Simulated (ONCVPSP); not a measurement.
# Ho: generating and testing an ONCV potential

Do these settings give a usable potential? It is generated, then checked for transferability, scattering, ghosts and hardness.

Method: ONCVPSP 4.0.1.1 (patched build), PBEsol, scalar-relativistic.

### Step 1. The atom and the settings

Typed settings, in words:

```
element                 : holmium (Ho, Z = 67)
type                    : optimised norm-conserving Vanderbilt (ONCV)
frozen core             : [Kr] 4d10
valence charge          : 21
reference configuration : 4f11 5s2 5p6 6s1.5 (charge +0.5)
partial waves           : 5s+6s: rc 1.70 bohr, ncon 3, nbas 6, qcut 5.5 1/bohr, 2 projectors; 5p: rc 2.05 bohr, ncon 3, nbas 7, qcut 6.6 1/bohr, 1 projector; d scattering state at 0.26 Ha: rc 1.75 bohr, ncon 4, nbas 7, qcut 5.6 1/bohr, 1 projector; 4f: rc 1.40 bohr, ncon 5, nbas 10, qcut 13.7 1/bohr, local
local potential         : the f channel
core correction         : not asked for
```

### Step 2. Generating the potential

Ho.dat

```
# ATOM AND REFERENCE CONFIGURATION
# atsym  z   nc   nv     iexc    psfile
  Ho 67.00    9    4  -116133      upf
#
#   n    l    f
    1    0    2.00
    2    0    2.00
    2    1    6.00
    3    0    2.00
    3    1    6.00
    3    2   10.00
    4    0    2.00
    4    1    6.00
    4    2   10.00
    4    3   11.00
    5    0    2.00
    5    1    6.00
    6    0    1.50
#
# PSEUDOPOTENTIAL AND OPTIMIZATION
# lmax
    3
#
#   l,   rc,      ep,       ncon, nbas, qcut
    0    1.70    0.00    3    6    5.50
    1    2.05    0.00    3    7    6.60
    2    1.75    0.26    4    7    5.60
    3    1.40    0.00    5   10   13.70
#
# LOCAL POTENTIAL
# lloc, lpopt,  rc(5),   dvloc0
    3    5    1.40    0.00
#
# VANDERBILT-KLEINMAN-BYLANDER PROJECTORs
# l, nproj, debl
    0    2    3.80
    1    1    1.10
    2    1    3.00
    3    0    3.80
#
# MODEL CORE CHARGE
# icmod, fcfact, rcfact
    0    0.00    0.00
#
# LOG DERIVATIVE ANALYSIS
# epsh1, epsh2, depsh
   -3.00    5.00    0.02
#
# OUTPUT GRID
# rlmax, drl
    6.00    0.01
#
# TEST CONFIGURATIONS
# ncnf
    4
# nvcnf
#   n    l    f
    4
    4    3   11.00
    5    0    2.00
    5    1    6.00
    6    0    2.00
#
    4
    4    3   11.00
    5    0    2.00
    5    1    6.00
    6    0    1.00
#
    4
    4    3   11.00
    5    0    2.00
    5    1    6.00
    6    0    0.00
#
    5
    4    3   11.00
    5    0    2.00
    5    1    6.00
    6    0    0.00
    6    1    2.00
#
```

On the command line:

```bash
$ oncvpsp.x < Ho.dat > Ho.out
```

What the program wrote to Ho.out (without the consistency checks and plot data):

```text
ONCVPSP  (Optimized Norm-Conservinng Vanderbilt PSeudopotential)
scalar-relativistic version 4.0.1.1, modified

#   n    l    f        energy (Ha)
    1    0    2.00    -2.0389184E+03
    2    0    2.00    -3.4114616E+02
    2    1    6.00    -3.0225760E+02
    3    0    2.00    -7.6272573E+01
    3    1    6.00    -6.4391336E+01
    3    2   10.00    -4.9315786E+01
    4    0    2.00    -1.5146572E+01
    4    1    6.00    -1.1236753E+01
    4    2   10.00    -5.9582242E+00
    4    3   11.00    -2.3133967E-01
    5    0    2.00    -1.9682750E+00
    5    1    6.00    -1.0669590E+00
    6    0    1.50    -2.3160989E-01

Reference configufation results
  iterations    39
  all-electron total energy (Ha)   -1.26121551D+04

Begin loop to  construct optimized pseudo wave functions
and semi-local pseudopoentials for all angular momenta

Calculating optimized projector #   1

 for l=   0

    Fraction of norm inside rc  0.848876
    Optimizing pswf for qcut=   5.49 a_B^-1,  ecut=  15.09 Ha
    Residual kinetic energy error=  2.28D-04 Ha

    Energy error per electron        Cutoff
         Ha          eV             Ha
         0.01000     0.27211       10.01
         0.00100     0.02721       13.11
         0.00010     0.00272       28.25
         0.00001     0.00027       60.04

Calculating optimized projector #   2

 for l=   0

    Fraction of norm inside rc  0.039704
    Optimizing pswf for qcut=   5.49 a_B^-1,  ecut=  15.09 Ha
    Residual kinetic energy error=  8.09D-05 Ha

    Energy error per electron        Cutoff
         Ha          eV             Ha
         0.01000     0.27211        6.94
         0.00100     0.02721       11.61
         0.00010     0.00272       14.79
         0.00001     0.00027       30.06

Calculating optimized projector #   1

 for l=   1

    Fraction of norm inside rc  0.846787
    Optimizing pswf for qcut=   6.60 a_B^-1,  ecut=  21.78 Ha
    Residual kinetic energy error=  4.26D-07 Ha

    Energy error per electron        Cutoff
         Ha          eV             Ha
         0.01000     0.27211        5.69
         0.00100     0.02721        9.42
         0.00010     0.00272       15.51
         0.00001     0.00027       18.30

WARNING wellstate: moderately localized bound state found for n= 5 l=  2
WARNING scattering state with energy  0.05000000
WARNING will be used for the first projector

   Wellstate for l =  2  n =  6
     eigenvalue =   0.0500
     asymptotic potential =   0.5500
     half-point radius = 14.3908

Calculating optimized projector #   1

 for l=   2

    Fraction of norm inside rc  0.063298
    Optimizing pswf for qcut=   5.59 a_B^-1,  ecut=  15.64 Ha
    Residual kinetic energy error=  3.72D-06 Ha

    Energy error per electron        Cutoff
         Ha          eV             Ha
         0.01000     0.27211        5.04
         0.00100     0.02721        7.88
         0.00010     0.00272       10.25
         0.00001     0.00027       12.32

Calculating optimized projector #   1

 for l=   3

    Fraction of norm inside rc  0.878839
    Optimizing pswf for qcut=  13.71 a_B^-1,  ecut=  94.01 Ha
    Residual kinetic energy error=  3.01D-05 Ha

    Energy error per electron        Cutoff
         Ha          eV             Ha
         0.01000     0.27211       69.28
         0.00100     0.02721       78.78
         0.00010     0.00272       87.18

Construct Vanderbilt / Kleinmman-Bylander projectors

B matrix Hermiticity error, ll=   0
   1   2    1.5909E-04

  Orthonormal projector coefficients  2.5454E+01  4.6357E+00

Pseudoatom total energy -162.686034

Diagnostic tests using Vanderbilt-Kleinman-Bylander pseudopotentials
  1 or more projectors used as specified by nproj input data

   l    rcore       rmatch      e in        delta e   norm test  slope test

   0   1.7081635   1.7600270  -1.9682750   0.0000592   1.0001539   1.0001911
   0   1.7081635   1.7600270  -0.2316099   0.0000025   1.0000394   1.0000423

   1   2.0562070   2.1186379  -1.0669590   0.0000020   0.9999982   1.0000083

   2   1.7600270   1.8134652   0.0500000   0.0000075   1.0000023   1.0000023

   3   1.4021551   1.4447276  -0.2313397   0.0000011   1.0000034   0.9999981

 Testing for bound ghosts
   n   l    E NL Schr. Eq   E Basis Diag.   E Cutoff

       0                      -11.514551     43.72  WARNING - GHOST(-)
   1   0       -1.968216       -1.965231     43.72
   2   0       -0.231607       -0.128646     43.72

       1                       -3.917343     36.77  WARNING - GHOST(-)
   2   1       -1.066957       -1.059362     36.77

   3   2       -0.138972       -0.103081     59.04

 Testing for highly-localized positive-energy ghosts
       l    <radius>/rc     E Basis Diag.   E Cutoff

       2        0.922397        4.110774     59.04  WARNING - GHOST(+)

Test configuration 0

   n   l     f        eae           eps        diff
   1   0  2.0000-2038.91844518
   2   0  2.0000 -341.14616047
   2   1  6.0000 -302.25759543
   3   0  2.0000  -76.27257261
   3   1  6.0000  -64.39133578
   3   2 10.0000  -49.31578580
   4   0  2.0000  -15.14657168
   4   1  6.0000  -11.23675302
   4   2 10.0000   -5.95822424
   4   3 11.0000   -0.23133967   -0.23133858    1.09D-06
   5   0  2.0000   -1.96827501   -1.96821582    5.92D-05
   5   1  6.0000   -1.06695901   -1.06695697    2.04D-06
   6   0  1.5000   -0.23160989   -0.23160734    2.55D-06

    Total energies and differences
      AE_ref= -1.26121551D+04  AE_tst= -1.26121551D+04  dif=  0.00D+00
      PS_ref= -1.62686034D+02  PS_tst= -1.62686034D+02  dif=  8.53D-14
      PSP excitation error= -8.53D-14

Test configuration 1

   n   l     f        eae           eps        diff
   1   0  2.0000-2038.80403503
   2   0  2.0000 -341.03214247
   2   1  6.0000 -302.14351734
   3   0  2.0000  -76.15911824
   3   1  6.0000  -64.27786942
   3   2 10.0000  -49.20226598
   4   0  2.0000  -15.03288022
   4   1  6.0000  -11.12297177
   4   2 10.0000   -5.84431342
   4   3 11.0000   -0.11716342   -0.11706237    1.01D-04
   5   0  2.0000   -1.85287174   -1.85298007   -1.08D-04
   5   1  6.0000   -0.95171319   -0.95181582   -1.03D-04
   6   0  2.0000   -0.13988634   -0.13989505   -8.71D-06

    Total energies and differences
      AE_ref= -1.26121551D+04  AE_tst= -1.26122482D+04  dif= -9.31D-02
      PS_ref= -1.62686034D+02  PS_tst= -1.62778659D+02  dif= -9.26D-02
      PSP excitation error= -4.27D-04

Test configuration 2

   n   l     f        eae           eps        diff
   1   0  2.0000-2039.04438401
   2   0  2.0000 -341.27146342
   2   1  6.0000 -302.38297430
   3   0  2.0000  -76.39710232
   3   1  6.0000  -64.51588035
   3   2 10.0000  -49.44040115
   4   0  2.0000  -15.27140139
   4   1  6.0000  -11.36169726
   4   2 10.0000   -6.08333050
   4   3 11.0000   -0.35670689   -0.35687646   -1.70D-04
   5   0  2.0000   -2.09512120   -2.09486005    2.61D-04
   5   1  6.0000   -1.19339081   -1.19325548    1.35D-04
   6   0  1.0000   -0.32856228   -0.32854069    2.16D-05

    Total energies and differences
      AE_ref= -1.26121551D+04  AE_tst= -1.26120151D+04  dif=  1.40D-01
      PS_ref= -1.62686034D+02  PS_tst= -1.62546158D+02  dif=  1.40D-01
      PSP excitation error=  1.65D-04

Test configuration 3

   n   l     f        eae           eps        diff
   1   0  2.0000-2039.32577352
   2   0  2.0000 -341.55095670
   2   1  6.0000 -302.66266792
   3   0  2.0000  -76.67443656
   3   1  6.0000  -64.79325379
   3   2 10.0000  -49.71797017
   4   0  2.0000  -15.54956287
   4   1  6.0000  -11.64016557
   4   2 10.0000   -6.36222479
   4   3 11.0000   -0.63602049   -0.63677299   -7.52D-04
   5   0  2.0000   -2.37802620   -2.37724512    7.81D-04
   5   1  6.0000   -1.47415241   -1.47364137    5.11D-04

    Total energies and differences
      AE_ref= -1.26121551D+04  AE_tst= -1.26115851D+04  dif=  5.70D-01
      PS_ref= -1.62686034D+02  PS_tst= -1.62116198D+02  dif=  5.70D-01
      PSP excitation error=  1.82D-04

Test configuration 4

   n   l     f        eae           eps        diff
   1   0  2.0000-2038.90815547
   2   0  2.0000 -341.13517691
   2   1  6.0000 -302.24664016
   3   0  2.0000  -76.26071296
   3   1  6.0000  -64.37948608
   3   2 10.0000  -49.30403685
   4   0  2.0000  -15.13532720
   4   1  6.0000  -11.22567896
   4   2 10.0000   -5.94740068
   4   3 11.0000   -0.22097791   -0.22048748    4.90D-04
   5   0  2.0000   -1.96079017   -1.95943781    1.35D-03
   5   1  6.0000   -1.05823534   -1.05701000    1.23D-03
   6   1  2.0000   -0.08458980   -0.08461847   -2.87D-05

    Total energies and differences
      AE_ref= -1.26121551D+04  AE_tst= -1.26120397D+04  dif=  1.15D-01
      PS_ref= -1.62686034D+02  PS_tst= -1.62571266D+02  dif=  1.15D-01
      PSP excitation error=  7.04D-04
```

Wall time 5.3 s (1 thread of Neoverse-V1, shared host).

The projector energies used in the d channel were 0.050 Ha; the program set a typed value aside.

All-electron and pseudo partial waves u(r) = r·R(r), from the program's wave files:

```
r (bohr)    5s AE   5s PS    5p AE   5p PS
   0.103   0.0314  0.0778   0.0928  0.0134
   0.205   0.3013  0.1607   0.2434  0.0524
   0.308  -0.2819  0.2542  -0.2087  0.1154
   0.410  -0.5545  0.3573  -0.4605  0.1980
   0.513  -0.3787  0.4699  -0.3873  0.2967
   0.615   0.0005  0.5846  -0.1337  0.4037
   0.718   0.3926  0.6968   0.1681  0.5144
   0.820   0.6990  0.7966   0.4370  0.6196
   0.923   0.9034  0.8788   0.6488  0.7148
   1.025   1.0112  0.9354   0.7945  0.7924
   1.128   1.0449  0.9638   0.8837  0.8498
   1.230   1.0251  0.9620   0.9253  0.8837
   1.332   0.9707  0.9322   0.9312  0.8948
   1.435   0.8950  0.8776   0.9107  0.8845
   1.538   0.8091  0.8043   0.8720  0.8560
   1.640   0.7213  0.7208   0.8220  0.8137
   1.743   0.6346  0.6345   0.7647  0.7614
   1.845   0.5537  0.5536   0.7048  0.7039
   1.948   0.4787  0.4787   0.6439  0.6438
   2.050   0.4119  0.4118   0.5848  0.5848
   2.153   0.3519  0.3518   0.5278  0.5278
   2.255   0.2998  0.2997   0.4746  0.4746
   2.358   0.2540  0.2539   0.4248  0.4248
   2.460   0.2148  0.2148   0.3793  0.3793
   2.562   0.1813  0.1812   0.3379  0.3379
   2.665   0.1523  0.1523   0.2999  0.2999
```

### Step 3. Transferability, from the output's test configurations

4 tests are set aside: for configurations with 4f electrons this program's all-electron energy can differ from that of ld1.x by tens of meV, so the printed difference can't be read as the potential's error alone.

### Step 4. Scattering by logarithmic derivatives

Taken from the files of the generation run. The phase is arctan(r·R′/R) of the radial function R, unwrapped, with energies in Ha. A pole is an energy at which the radial function vanishes at the test radius. The pseudo phase is shifted by a multiple of π to meet the all-electron one at the reference energy. Levels narrower than the energy grid can be missing from the poles. The last column is the largest difference on the grid between −0.5 and +0.5 Ha.

| channel | radius (bohr) | reference (Ha) | poles AE | poles PS | window around the reference with phases within 0.05 rad (Ha) | largest difference near zero (rad) |
| --- | --- | --- | --- | --- | --- | --- |
| s | 1.73 | -0.23 | -1.06 | -1.06 | the whole range | 0.000 |
| p | 2.08 | -1.07 | -0.52 | -0.52 | below 1.1 | 0.007 |
| d | 1.78 | 0.05 | 2.32 | 2.10, 4.52 | below 2.5 | 0.004 |
| f | 1.42 | -0.23 | 0.19 | 0.24 | -0.5 to 0.5 | 0.033 |

Phases (rad) along the scan:

```
E (Ha)    f AE    f PS    d AE    d PS
 -2.98   1.201   1.225   1.233   1.229
 -2.54   1.159   1.189   1.186   1.181
 -2.10   1.098   1.137   1.118   1.112
 -1.66   0.998   1.052   1.010   1.003
 -1.22   0.795   0.875   0.817   0.808
 -0.78   0.200   0.316   0.424   0.414
 -0.34  -1.010  -1.006  -0.284  -0.287
  0.10  -1.517  -1.500  -0.890  -0.890
  0.54  -1.724  -1.675  -1.193  -1.196
  0.98  -1.867  -1.775  -1.351  -1.357
  1.42  -2.008  -1.854  -1.448  -1.459
  1.86  -2.187  -1.930  -1.515  -1.534
  2.30  -2.458  -2.013  -1.569  -1.603
  2.74  -2.888  -2.116  -1.616  -1.684
  3.18  -3.431  -2.252  -1.661  -1.845
  3.62  -3.865  -2.445  -1.712  -3.305
  4.06  -4.131  -2.721  -1.774  -4.553
  4.50  -4.293  -3.087  -1.862  -4.709
  4.94  -4.399  -3.478  -2.011  -4.798
```

### Step 5. Convergence and ghost test

From the same output: the cutoffs (Ha) at which the residual kinetic energy of the hardest occupied pseudo-wave falls to 1 and 0.1 mHa per electron are 79 Ha and 87 Ha.

The program's own ghost test: GHOST(-) flagged for s at -313.3 eV, p at -106.6 eV; GHOST(+) flagged for d at 111.9 eV.

Cutoff (Ha) at which the first wave of each channel reaches a given error (Ha per electron):

```
  error     s     p     d     f
1.0e-02  10.0   5.7   5.0  69.3
3.2e-03  11.6   6.8   6.5  74.1
1.0e-03  13.1   9.4   7.9  78.8
3.2e-04  14.6  13.4   9.1  82.6
1.0e-04  28.3  15.5  10.2  87.2
3.2e-05  37.9  17.0  11.3  96.2
```

### Step 6. Summary of results

```
                                                quantity                             value
  cutoffs for 1 and 0.1 mHa per electron, occupied waves                   79 Ha and 87 Ha
                                            bound ghosts  s at -313.33 eV, p at -106.60 eV
                                          GHOST(+) flags                       d at 112 eV
largest phase difference near zero energy, channels read                         0.033 rad
                 projector energies reset by the program                       d: 0.050 Ha
```

It has a bound ghost (s, p), a state that the atom doesn't have, and that rules the file out. By its cutoff, 79 Ha for the looser tolerance, it is very hard. At the looser tolerance the 4f wave is the slowest; 5s needs 13 Ha. Of the channels read, f scatters worst near zero energy, by up to 0.03 rad. The program also flags highly localised states, GHOST(+) (d). All of this concerns the isolated atom, not yet a solid.
